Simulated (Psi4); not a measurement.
# UHF/3-21G run of C2H2ClSi (SMILES C#C[SiH]Cl)

Aim: the vertical doublet–quartet gap of C2H2ClSi at UHF/3-21G, from 2 runs. 

The calculation is run with Psi4 1.11.

2 further runs of the same task are left out: 2 set aside as unsound or not needed.

### 1 The structure to begin with

C2H2ClSi has 6 atoms, charge 0, and is taken as a doublet. As SMILES, `C#C[SiH]Cl`. The shape is that of a PBE0-D4/def2-TZVP optimisation.

Bond lengths: C1–C2 1.209 Å, C2–Si3 1.803 Å, Si3–Cl4 2.050 Å, C1–H5 1.066 Å, Si3–H6 1.483 Å. Angles: C1–C2–Si3 173.7°, C2–Si3–Cl4 110.6°, C2–C1–H5 179.1°, C2–Si3–H6 111.0°, Cl4–Si3–H6 109.1°.

### 2 Energy and gradient at UHF/3-21G

File calc.inp:

```
memory 1600 MB

molecule molecule1 {
  0 2
  C      0.714800     0.643200    -1.492400
  C      0.338800     0.173700    -0.443400
  Si    -0.056100    -0.632400     1.120600
  Cl    -1.813800    -1.676600     0.970900
  H      1.032800     1.066900    -2.417800
  H     -0.174500     0.361200     2.215700
  units angstrom
  symmetry c1
  no_reorient
  no_com
}

set globals {
  basis         3-21G
  reference     uhf
  puream        true
  e_convergence 1e-09
  d_convergence 1e-08
  scf_type      pk
  maxiter       200
}

e, wfn = gradient('hf', return_wfn=True)
oeprop(wfn, 'MULLIKEN_CHARGES', 'LOWDIN_CHARGES', 'QUADRUPOLE', title='HF')
```

Started as:

```bash
$ psi4 -i calc.inp -o calc.out -n 1
```

calc.out:

```text
[...]
  Running in c1 symmetry.
[...]
  Nuclear repulsion =  164.545353785320231
[...]
  Multiplicity = 2
[...]
  Nalpha       = 23
  Nbeta        = 22
[...]
    Number of basis functions: 48
[...]
   @UHF iter   1:  -821.06500122364105   -7.69083e-01   5.22534e-03 DIIS/ADIIS
[...]
   @UHF iter  21:  -821.12315696900487   -1.36424e-12   5.74748e-09 DIIS
[...]
   @S^2 Observed:                8.700741434E-01
[...]
    Orbital Energies [Eh]
    ---------------------
    Alpha Occupied:
       1A   -104.098822     2A    -68.378025     3A    -11.220052
       4A    -11.187869     5A    -10.495181     6A     -7.958760
       7A     -7.955028     8A     -7.954058     9A     -6.184869
      10A     -4.285038    11A     -4.278584    12A     -4.276634
      13A     -1.116688    14A     -1.056637    15A     -0.798910
      16A     -0.730802    17A     -0.583717    18A     -0.539591
      19A     -0.501111    20A     -0.462337    21A     -0.448306
      22A     -0.430605    23A     -0.345823
    Alpha Virtual:
      24A      0.091289    25A      0.149166    26A      0.202631
[...]
  @UHF Final Energy:  -821.12315696900487
   => Energetics <=
    Nuclear Repulsion Energy =            164.5453537853202306
    One-Electron Energy =               -1461.2924734980410904
    Two-Electron Energy =                 475.6239627437159925
    Total Energy =                       -821.1231569690048673
  UHF NO Occupations:
  HONO-2 :   21  A 1.9797512
  HONO-1 :   22  A 1.9625308
[...]
  -Total Gradient:
     Atom            X                  Y                   Z
    ------   -----------------  -----------------  -----------------
       1        0.002219962530    -0.002126507963     0.001117354817
       2       -0.011261972576    -0.009588152091     0.022143973744
       3       -0.035155846682    -0.020281859426    -0.017435682135
       4        0.041634177829     0.025387778102     0.002245471027
       5        0.002865303162     0.004705253455    -0.009528178876
       6       -0.000301624264     0.001903487912     0.001457061425
[...]
 Multipole Moments:
 ------------------------------------------------------------------------------------
     Multipole            Electronic (a.u.)      Nuclear  (a.u.)        Total (a.u.)
 ------------------------------------------------------------------------------------
 L = 1.  Multiply by 2.5417464519 to convert [e a0] to [Debye]
 Dipole X            :         47.2695467          -46.1850955            1.0844512
 Dipole Y            :         59.2483110          -58.6312097            0.6171013
 Dipole Z            :        -38.7686740           38.5065713           -0.2621027
 Magnitude           :                                                    1.2749691
 L = 2.  Multiply by 1.3450342976 to convert [e a0^2] to [Debye ang]
 Quadrupole XX       :       -249.5856817          217.2040595          -32.3816221
 Quadrupole XY       :       -203.8542264          201.2098471           -2.6443793
[...]
  Mulliken Charges: (a.u.)
   Center  Symbol    Alpha    Beta     Spin     Total
       1     C     3.59692  2.79453  0.80239 -0.39145
       2     C     2.87118  3.61593 -0.74475 -0.48711
       3    SI     6.91542  5.93992  0.97549  1.14466
       4    CL     8.74007  8.72583  0.01424 -0.46590
       5     H     0.30012  0.35098 -0.05086  0.34890
       6     H     0.57630  0.57281  0.00350 -0.14911
   Total alpha = 23.00000, Total beta = 22.00000, Total charge = -0.00000
  Lowdin Charges: (a.u.)
   Center  Symbol    Alpha    Beta     Spin     Total
[...]
```

It took 1.5 s on 1 thread of AMD EPYC 9R45 (Zen 5), shared host; peak memory 0.19 GiB.

### 3 The quartet at the same level

File input.json:

```json
{
  "schema_name": "qcschema_input",
  "schema_version": 1,
  "molecule": {
    "schema_name": "qcschema_molecule",
    "schema_version": 2,
    "symbols": ["C", "C", "Si", "Cl", "H", "H"],
    "geometry": [1.35077623, 1.21547184, -2.82022727, 0.64023921, 0.32824543, -0.83790456, -0.10601364, -1.1950628, 2.1176271, -3.42758524, -3.16831482, 1.83473509, 1.95170914, 2.0161488, -4.56897982, -0.32975721, 0.68256908, 4.18706617],
    "molecular_charge": 0,
    "molecular_multiplicity": 4,
    "fix_symmetry": "c1",
    "fix_com": true,
    "fix_orientation": true
  },
  "driver": "gradient",
  "model": {
    "method": "hf",
    "basis": "3-21G"
  },
  "keywords": {
    "reference": "uhf",
    "puream": true,
    "e_convergence": 1e-09,
    "d_convergence": 1e-08,
    "scf_type": "pk",
    "maxiter": 200
  }
}
```

Started as:

```bash
$ psi4 --qcschema input.json -n 1 --memory 1600MB
```

stdout:

```text
[...]
  Running in c1 symmetry.
[...]
  Nuclear repulsion =  164.545353986062878
[...]
  Multiplicity = 4
[...]
  Nalpha       = 24
  Nbeta        = 21
[...]
    Number of basis functions: 48
[...]
   @UHF iter   1:  -820.70603023260503   -4.10112e-01   7.76543e-03 DIIS/ADIIS
[...]
   @UHF iter  30:  -820.95389983623079   -1.23919e-11   8.42532e-09 DIIS
[...]
   @S^2 Observed:                3.804917100E+00
[...]
    Orbital Energies [Eh]
    ---------------------
    Alpha Occupied:
       1A   -104.088026     2A    -68.373033     3A    -11.228307
       4A    -11.224152     5A    -10.484904     6A     -7.949543
       7A     -7.944686     8A     -7.943563     9A     -6.178470
      10A     -4.278761    11A     -4.272705    12A     -4.269545
      13A     -1.136679    14A     -1.109405    15A     -0.831432
      16A     -0.743976    17A     -0.605949    18A     -0.595305
      19A     -0.530560    20A     -0.501709    21A     -0.473208
      22A     -0.457303    23A     -0.344914    24A     -0.242671
    Alpha Virtual:
      25A      0.122034    26A      0.168590    27A      0.188490
[...]
  @UHF Final Energy:  -820.95389983623079
   => Energetics <=
    Nuclear Repulsion Energy =            164.5453539860628780
    One-Electron Energy =               -1461.0729096174491133
    Two-Electron Energy =                 475.5736557951555596
    Total Energy =                       -820.9538998362307893
  UHF NO Occupations:
  HONO-2 :   22  A 1.0000000
  HONO-1 :   23  A 1.0000000
[...]
 Multipole Moments:
 ------------------------------------------------------------------------------------
     Multipole            Electronic (a.u.)      Nuclear  (a.u.)        Total (a.u.)
 ------------------------------------------------------------------------------------
 L = 1.  Multiply by 2.5417464519 to convert [e a0] to [Debye]
 Dipole X            :         47.3658786          -46.1850955            1.1807832
 Dipole Y            :         59.3883109          -58.6312096            0.7571013
 Dipole Z            :        -38.9556010           38.5065713           -0.4490297
 Magnitude           :                                                    1.4727793
[...]
  -Total Gradient:
     Atom            X                  Y                   Z
    ------   -----------------  -----------------  -----------------
       1       -0.069044003933    -0.095248357617     0.207847895761
       2        0.056945461257     0.086041136108    -0.193683766872
       3       -0.043540361390    -0.028634974701    -0.002888443873
       4        0.050005165952     0.030016040786    -0.000935165754
       5        0.003237269752     0.005494042499    -0.009591025480
       6        0.002396468346     0.002332112928    -0.000749493784
[...]
```

The result, in JSON:

```text
{
 "driver": "gradient",
 "model": {
  "method": "hf",
  "basis": "3-21G"
 },
 "success": true,
 "return_result": [-0.06904400393325344, -0.09524835761659364, 0.20784789576057489, 0.05694546125728833, 0.08604113610763903, -0.19368376687204003, -0.04354036139022395, -0.028634974701395075, -0.002888443873169416, 0.05000516595163086, 0.03001604078575902, -0.0009351657536717951, 0.0032372697524331723, 0.005494042499347901, -0.009591025479518123, 0.0023964683461703256, 0.002332112927913299, -0.0007494937840798743],
 "properties": {
  "calcinfo_nbasis": 48,
  "calcinfo_nmo": 48,
  "calcinfo_nalpha": 24,
  "calcinfo_nbeta": 21,
  "calcinfo_natom": 6,
  "nuclear_repulsion_energy": 164.54535398606288,
  "return_energy": -820.9538998362308,
  "return_gradient": [-0.06904400393325344, -0.09524835761659364, 0.20784789576057489, 0.05694546125728833, 0.08604113610763903, -0.19368376687204003, -0.04354036139022395, -0.028634974701395075, -0.002888443873169416, 0.05000516595163086, 0.03001604078575902, -0.0009351657536717951, 0.0032372697524331723, 0.005494042499347901, -0.009591025479518123, 0.0023964683461703256, 0.002332112927913299, -0.0007494937840798743],
  "scf_one_electron_energy": -1461.072909617449,
  "scf_two_electron_energy": 475.57365579515556,
  "scf_dipole_moment": [1.1807831630387327, 0.7571012835642605, -0.44902971865860764],
  "scf_total_energy": -820.9538998362308,
  "scf_total_gradient": [-0.06904400393325344, -0.09524835761659364, 0.20784789576057489, 0.05694546125728833, 0.08604113610763903, -0.19368376687204003, -0.04354036139022395, -0.028634974701395075, -0.002888443873169416, 0.05000516595163086, 0.03001604078575902, -0.0009351657536717951, 0.0032372697524331723, 0.005494042499347901, -0.009591025479518123, 0.0023964683461703256, 0.002332112927913299, -0.0007494937840798743],
  "scf_iterations": 30
 }
}
```

Run time: 1.4 s. Hardware: 1 thread of AMD EPYC 9R45 (Zen 5), shared host; peak memory 0.19 GiB.

### 4 What came out

At UHF/3-21G:

| quantity | value |
| --- | --- |
| doublet: total energy | -821.12316 Eh |
| doublet: dipole moment | 3.24 D |
| doublet: HOMO energy (highest over α and β) | -9.41 eV |
| doublet: LUMO energy (lowest over α and β) | 0.54 eV |
| doublet: ⟨S²⟩ | 0.870 |
| doublet: largest force on an atom | 2.510 eV/Å |
| quartet: total energy | -820.95390 Eh |
| quartet: dipole moment | 3.74 D |
| quartet: HOMO energy (highest over α and β) | -6.60 eV |
| quartet: LUMO energy (lowest over α and β) | -0.28 eV |
| quartet: ⟨S²⟩ | 3.805 |
| quartet: largest force on an atom | 12.281 eV/Å |
| vertical energy of the quartet above the doublet | 4.606 eV |

What this shows: At this shape the quartet lies 4.61 eV (106 kcal/mol) above the doublet. The largest force (doublet) is 2.51 eV/Å: the shape isn't a stationary point for this species at this level. ⟨S²⟩ (doublet) is 0.87 where a pure doublet has 0.75: the reference is spin-contaminated.
